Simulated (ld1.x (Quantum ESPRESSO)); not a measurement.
# An ultrasoft potential for Md, from input to tests, part 2 of 2

Aim: build the potential from the settings below, then test how well it stands in for the atom: other configurations, scattering, ghost states and the plane-wave cutoff that it needs.

ld1.x (Quantum ESPRESSO) 7.5; PBEsol, scalar-relativistic. Earlier steps stand in the parts before.

## (3) Configuration tests

Md.test.in

```
 &input
   title='Md', zed=101., rel=1, dft='PBESOL', iswitch=2,
   config='[Rn] 5f13 6d0 7s1.75 7p0'
 /
 &test
   file_pseudo='Md.UPF', nconf=8,
   configts(1)='5f13 6s2 6p6 6d0 7s1.75 7p0',
   configts(2)='5f13 6s2 6p6 6d0 7s2 7p0',
   configts(3)='5f13 6s2 6p6 6d0 7s1 7p0',
   configts(4)='5f13 6s2 6p6 6d0 7s0 7p0',
   configts(5)='5f13 6s2 6p6 6d0 7s0 7p1',
   configts(6)='5f14 6s2 6p6 6d0 7s0 7p0',
   configts(7)='5f11 6s2 6p6 6d0 7s0 7p0',
   configts(8)='5f13 6s2 6p6 6d0 7s1.5 7p0'
 /
```

Command:

```
$ ld1.x < Md.test.in > Md.test.out
```

Md.test.out, the pseudopotential blocks, each with the warnings that came before it:

```text
     ---------------------- Testing the pseudopotential ----------------------

     Md
     scalar relativistic calculation

     atomic number is101.00   valence charge is 23.00
     dft =PBESOL   lsd =0 sic =0 latt =0  beta=0.20 tr2=1.0E-14
     mesh =1299 r(mesh) = 100.47204 xmin = -7.00 dx = 0.01250

     n l     nl             e AE (Ry)        e PS (Ry)    De AE-PS (Ry)
     4 3     5F   1(13.00)       -0.51661       -0.51654       -0.00008
     1 0     6S   1( 2.00)       -4.68438       -4.68438       -0.00000
     2 1     6P   1( 6.00)       -1.98076       -1.98076        0.00001
     3 2     6D   1( 0.00)       -0.12313       -0.12313       -0.00000
     2 0     7S   1( 1.75)       -0.39944       -0.39944       -0.00000
     3 1     7P   1( 0.00)       -0.12941       -0.12941       -0.00000

     eps = 3.2E-15  iter = 34

     Etot =  -71291.417896 Ry,  -35645.708948 Ha, -969969.154193 eV
     Etotps =  -364.878071 Ry,    -182.439036 Ha,   -4964.419064 eV

     Ekin =     258.974370 Ry,     129.487185 Ha,    3523.525806 eV
     Encl =   -1071.145197 Ry,    -535.572598 Ha,  -14573.672839 eV
     Ehrt =     346.338263 Ry,     173.169131 Ha,    4712.172119 eV
     Ecxc =     -32.558519 Ry,     -16.279260 Ha,    -442.981218 eV
     Epseu=     133.513012 Ry,      66.756506 Ha,    1816.537069 eV

     ---------------------- End of pseudopotential test ----------------------

     ---------------------- Testing the pseudopotential ----------------------

     Md
     scalar relativistic calculation

     atomic number is101.00   valence charge is 23.00
     dft =PBESOL   lsd =0 sic =0 latt =0  beta=0.20 tr2=1.0E-14
     mesh =1299 r(mesh) = 100.47204 xmin = -7.00 dx = 0.01250

     n l     nl             e AE (Ry)        e PS (Ry)    De AE-PS (Ry)
     4 3     5F   1(13.00)       -0.39776       -0.39752       -0.00025
     1 0     6S   1( 2.00)       -4.56488       -4.56466       -0.00022
     2 1     6P   1( 6.00)       -1.86137       -1.86122       -0.00015
     3 2     6D   1( 0.00)       -0.02789       -0.02785       -0.00004
     2 0     7S   1( 2.00)       -0.30246       -0.30242       -0.00004
     3 1     7P   1( 0.00)       -0.05680       -0.05679       -0.00001

     eps = 4.9E-15  iter = 69

     Etot =  -71291.505477 Ry,  -35645.752739 Ha, -969970.345800 eV
     Etotps =  -364.965722 Ry,    -182.482861 Ha,   -4965.611611 eV
     dEtot_ae =      -0.087582 Ry
     dEtot_ps =      -0.087651 Ry,   Delta E=       0.000069 Ry

     Ekin =     259.038402 Ry,     129.519201 Ha,    3524.396998 eV
     Encl =   -1073.892968 Ry,    -536.946484 Ha,  -14611.058170 eV
     Ehrt =     349.049160 Ry,     174.524580 Ha,    4749.055755 eV
     Ecxc =     -32.635337 Ry,     -16.317668 Ha,    -444.026374 eV
     Epseu=     133.475021 Ry,      66.737511 Ha,    1816.020180 eV

     ---------------------- End of pseudopotential test ----------------------

     Warning: convergence not achieved
     ---------------------- Testing the pseudopotential ----------------------

     Md
     scalar relativistic calculation

     atomic number is101.00   valence charge is 23.00
     dft =PBESOL   lsd =0 sic =0 latt =0  beta=0.20 tr2=1.0E-14
     mesh =1299 r(mesh) = 100.47204 xmin = -7.00 dx = 0.01250

     n l     nl             e AE (Ry)        e PS (Ry)    De AE-PS (Ry)
     4 3     5F   1(13.00)       -0.90769       -0.90798        0.00029
     1 0     6S   1( 2.00)       -5.07809       -5.07876        0.00066
     2 1     6P   1( 6.00)       -2.37319       -2.37365        0.00046
     3 2     6D   1( 0.00)       -0.44937       -0.44970        0.00033
     2 0     7S   1( 1.00)       -0.71038       -0.71049        0.00011
     3 1     7P   1( 0.00)       -0.37253       -0.37267        0.00014

     eps = 6.1E-14  iter =201

     Etot =  -71291.003698 Ry,  -35645.501849 Ha, -969963.518746 eV
     Etotps =  -364.463497 Ry,    -182.231749 Ha,   -4958.778496 eV
     dEtot_ae =       0.414198 Ry
     dEtot_ps =       0.414574 Ry,   Delta E=      -0.000376 Ry

     Ekin =     258.591771 Ry,     129.295886 Ha,    3518.320284 eV
     Encl =   -1062.025329 Ry,    -531.012664 Ha,  -14449.590712 eV
     Ehrt =     337.596345 Ry,     168.798172 Ha,    4593.232268 eV
     Ecxc =     -32.313391 Ry,     -16.156696 Ha,    -439.646084 eV
     Epseu=     133.687107 Ry,      66.843553 Ha,    1818.905749 eV

     ---------------------- End of pseudopotential test ----------------------

     ---------------------- Testing the pseudopotential ----------------------

     Md
     scalar relativistic calculation

     atomic number is101.00   valence charge is 23.00
     dft =PBESOL   lsd =0 sic =0 latt =0  beta=0.20 tr2=1.0E-14
     mesh =1299 r(mesh) = 100.47204 xmin = -7.00 dx = 0.01250

     n l     nl             e AE (Ry)        e PS (Ry)    De AE-PS (Ry)
     4 3     5F   1(13.00)       -1.49511       -1.49443       -0.00069
     1 0     6S   1( 2.00)       -5.67050       -5.67115        0.00065
     2 1     6P   1( 6.00)       -2.96045       -2.96058        0.00013
     3 2     6D   1( 0.00)       -0.94843       -0.94942        0.00100
     2 0     7S   1( 0.00)       -1.16160       -1.16139       -0.00021
     3 1     7P   1( 0.00)       -0.72853       -0.72931        0.00079

     eps = 2.4E-15  iter = 12

     Etot =  -71290.071169 Ry,  -35645.035585 Ha, -969950.831044 eV
     Etotps =  -363.530244 Ry,    -181.765122 Ha,   -4946.080940 eV
     dEtot_ae =       1.346727 Ry
     dEtot_ps =       1.347827 Ry,   Delta E=      -0.001101 Ry

     Ekin =     257.496641 Ry,     128.748320 Ha,    3503.420274 eV
     Encl =   -1048.060423 Ry,    -524.030212 Ha,  -14259.588495 eV
     Ehrt =     324.938065 Ry,     162.469032 Ha,    4421.007591 eV
     Ecxc =     -31.977993 Ry,     -15.988997 Ha,    -435.082760 eV
     Epseu=     134.073467 Ry,      67.036734 Ha,    1824.162450 eV

     ---------------------- End of pseudopotential test ----------------------

     ---------------------- Testing the pseudopotential ----------------------

     Md
     scalar relativistic calculation

     atomic number is101.00   valence charge is 23.00
     dft =PBESOL   lsd =0 sic =0 latt =0  beta=0.20 tr2=1.0E-14
     mesh =1299 r(mesh) = 100.47204 xmin = -7.00 dx = 0.01250

     n l     nl             e AE (Ry)        e PS (Ry)    De AE-PS (Ry)
     4 3     5F   1(13.00)       -1.04622       -1.04499       -0.00123
     1 0     6S   1( 2.00)       -5.22008       -5.21996       -0.00012
     2 1     6P   1( 6.00)       -2.51212       -2.51152       -0.00061
     3 2     6D   1( 0.00)       -0.54715       -0.54734        0.00019
     2 0     7S   1( 0.00)       -0.79053       -0.79020       -0.00033
     3 1     7P   1( 1.00)       -0.44706       -0.44700       -0.00006

     eps = 1.4E-15  iter = 15

     Etot =  -71290.663432 Ry,  -35645.331716 Ha, -969958.889194 eV
     Etotps =  -364.123089 Ry,    -182.061545 Ha,   -4954.147013 eV
     dEtot_ae =       0.754463 Ry
     dEtot_ps =       0.754982 Ry,   Delta E=      -0.000518 Ry

     Ekin =     258.176090 Ry,     129.088045 Ha,    3512.664652 eV
     Encl =   -1058.384897 Ry,    -529.192448 Ha,  -14400.060112 eV
     Ehrt =     334.588322 Ry,     167.294161 Ha,    4552.306029 eV
     Ecxc =     -32.195141 Ry,     -16.097570 Ha,    -438.037203 eV
     Epseu=     133.692536 Ry,      66.846268 Ha,    1818.979621 eV

     ---------------------- End of pseudopotential test ----------------------

     ---------------------- Testing the pseudopotential ----------------------

     Md
     scalar relativistic calculation

     atomic number is101.00   valence charge is 23.00
     dft =PBESOL   lsd =0 sic =0 latt =0  beta=0.20 tr2=1.0E-14
     mesh =1299 r(mesh) = 100.47204 xmin = -7.00 dx = 0.01250

     n l     nl             e AE (Ry)        e PS (Ry)    De AE-PS (Ry)
     4 3     5F   1(14.00)       -0.51180       -0.51944        0.00764  !
     1 0     6S   1( 2.00)       -4.70331       -4.71063        0.00733  !
     2 1     6P   1( 6.00)       -2.06681       -2.07011        0.00330
     3 2     6D   1( 0.00)       -0.30365       -0.30397        0.00032
     2 0     7S   1( 0.00)       -0.58972       -0.58903       -0.00069
     3 1     7P   1( 0.00)       -0.29887       -0.29816       -0.00072

     eps = 4.0E-15  iter = 12

     Etot =  -71291.061703 Ry,  -35645.530852 Ha, -969964.307946 eV
     Etotps =  -364.522517 Ry,    -182.261258 Ha,   -4959.581497 eV
     dEtot_ae =       0.356193 Ry
     dEtot_ps =       0.355555 Ry,   Delta E=       0.000638 Ry

     Ekin =     262.165728 Ry,     131.082864 Ha,    3566.946437 eV
     Encl =   -1071.304839 Ry,    -535.652420 Ha,  -14575.844881 eV
     Ehrt =     345.666621 Ry,     172.833311 Ha,    4703.033969 eV
     Ecxc =     -32.978777 Ry,     -16.489389 Ha,    -448.699121 eV
     Epseu=     131.928751 Ry,      65.964375 Ha,    1794.982099 eV

     ---------------------- End of pseudopotential test ----------------------
```

2 tests gave no usable energy difference (5f11 6s2 6p6 6d0 7s0 7p0; 5f13 6s2 6p6 6d0 7s1.5 7p0); the test run stopped with "negative rho".

Energies count from the reference configuration 5f13 6s2 6p6 6d0 7s1.75 7p0; the error is all-electron less pseudo. A star marks tests that logged a warning.

| valence configuration | charge | ΔE all-electron (eV) | error AE − PS (meV) |
| --- | --- | --- | --- |
| 5f13 6s2 6p6 6d0 7s2 7p0 | 0 | -1.192 | +0.9 |
| 5f13 6s2 6p6 6d0 7s1 7p0 * | +1 | 5.635 | -5.1 |
| 5f13 6s2 6p6 6d0 7s0 7p0 | +2 | 18.323 | -15 |
| 5f13 6s2 6p6 6d0 7s0 7p1 | +1 | 10.265 | -7.0 |
| 5f14 6s2 6p6 6d0 7s0 7p0 | +1 | 4.846 | +8.7 |

## (4) Logarithmic derivatives

Taken from the files of the generation run. The phase is arctan(r·u′/u) with u = r·R, unwrapped, with energies in Ry. A pole is an energy at which the radial function vanishes at the test radius. The pseudo phase is shifted by a multiple of π to meet the all-electron one at the reference energy. Levels narrower than the energy grid can be missing from the poles. Left out: s, p, where the overlap operator is not positive , so their phases aren't trusted. The last column is the largest difference on the grid between −1 and +1 Ry.

```tsv
channel	radius (bohr)	reference (Ry)	poles AE	poles PS	window around the reference with phases within 0.05 rad (Ry)	largest difference near zero (rad)
d	3.21	-0.12	0.60	0.59	below 2.1	0.005
f	3.21	-0.52	-0.49, 3.21	-0.49, 3.21	the whole range	0.001
```

Phases (rad) along the scan:

```tsv
E (Ry)	d AE	d PS	f AE	f PS
-7.00	1.452	1.452	1.457	1.457
-6.48	1.447	1.447	1.453	1.453
-5.96	1.441	1.441	1.448	1.448
-5.44	1.435	1.435	1.443	1.443
-4.92	1.428	1.427	1.437	1.437
-4.40	1.419	1.419	1.430	1.430
-3.88	1.409	1.408	1.422	1.422
-3.36	1.396	1.395	1.413	1.413
-2.84	1.379	1.378	1.401	1.401
-2.32	1.356	1.355	1.386	1.386
-1.80	1.321	1.320	1.367	1.367
-1.28	1.261	1.260	1.338	1.338
-0.76	1.117	1.115	1.270	1.270
-0.24	0.230	0.229	-1.833	-1.833
0.28	-1.398	-1.400	-1.950	-1.950
0.80	-1.635	-1.640	-2.182	-2.182
1.32	-1.766	-1.776	-3.072	-3.071
1.84	-1.947	-1.972	-4.236	-4.236
2.36	-2.521	-2.638	-4.541	-4.541
2.88	-3.999	-4.063	-4.662	-4.662
3.40	-4.435	-4.447	-4.737	-4.737
3.92	-4.572	-4.575	-4.803	-4.803
4.44	-4.642	-4.642	-4.884	-4.884
4.96	-4.687	-4.687	-5.040	-5.040
```

## (5) Plane-wave convergence, by spherical Bessel functions

This step uses the generator's waves and projectors in a separate script. Basis: spherical Bessel functions vanishing at 20 bohr, q² up to the cutoff; potential fixed at the reference.

No cutoffs are read. The overlap operator is not positive in s, p (lowest eigenvalue -0.500), so the test is not defined there. Ghost test: ghost state, bound below the all-electron valence or empty levels of the same l: d at -177.1 eV (s, p not tested).

## (6) Summary of results

The summary covers parts 1 to 2.

```
                                                quantity                                                     value
                                                 cutoffs                                            not determined
                                            bound ghosts                                           d at -177.13 eV
                            largest test error (AE − PS)  -15 meV, for 5f13 6s2 6p6 6d0 7s0 7p0 (2 tests unsolved)
largest phase difference near zero energy, channels read                                                 0.005 rad
         lowest eigenvalue of the overlap (Bessel basis)                                                -0.500 (p)
               density cutoff estimated by the generator                                                    842 Ry
```

What this shows: A bound ghost (d) makes it unfit for use: electrons can fall into a state that the atom doesn't have. The overlap operator is not positive definite in s, p, so a plane-wave run would break down once the basis is large enough. By total energies transferability is good where solved: the largest error is 15 meV on 18.3 eV, for 5f13 6s2 6p6 6d0 7s0 7p0. Atomic tests can pass in spite of a ghost, since they solve only for the levels asked. The test run broke off, so later configurations gave nothing; the verdict rests on few tests. No cutoffs are read. Near zero energy the phases of the channels with partial waves that could be evaluated agree within 0.005 rad. These are tests on the free atom; a crystal test is still owed.

Time and hardware: the run behind this took 3.9 s of wall time on one thread (processor not recorded).
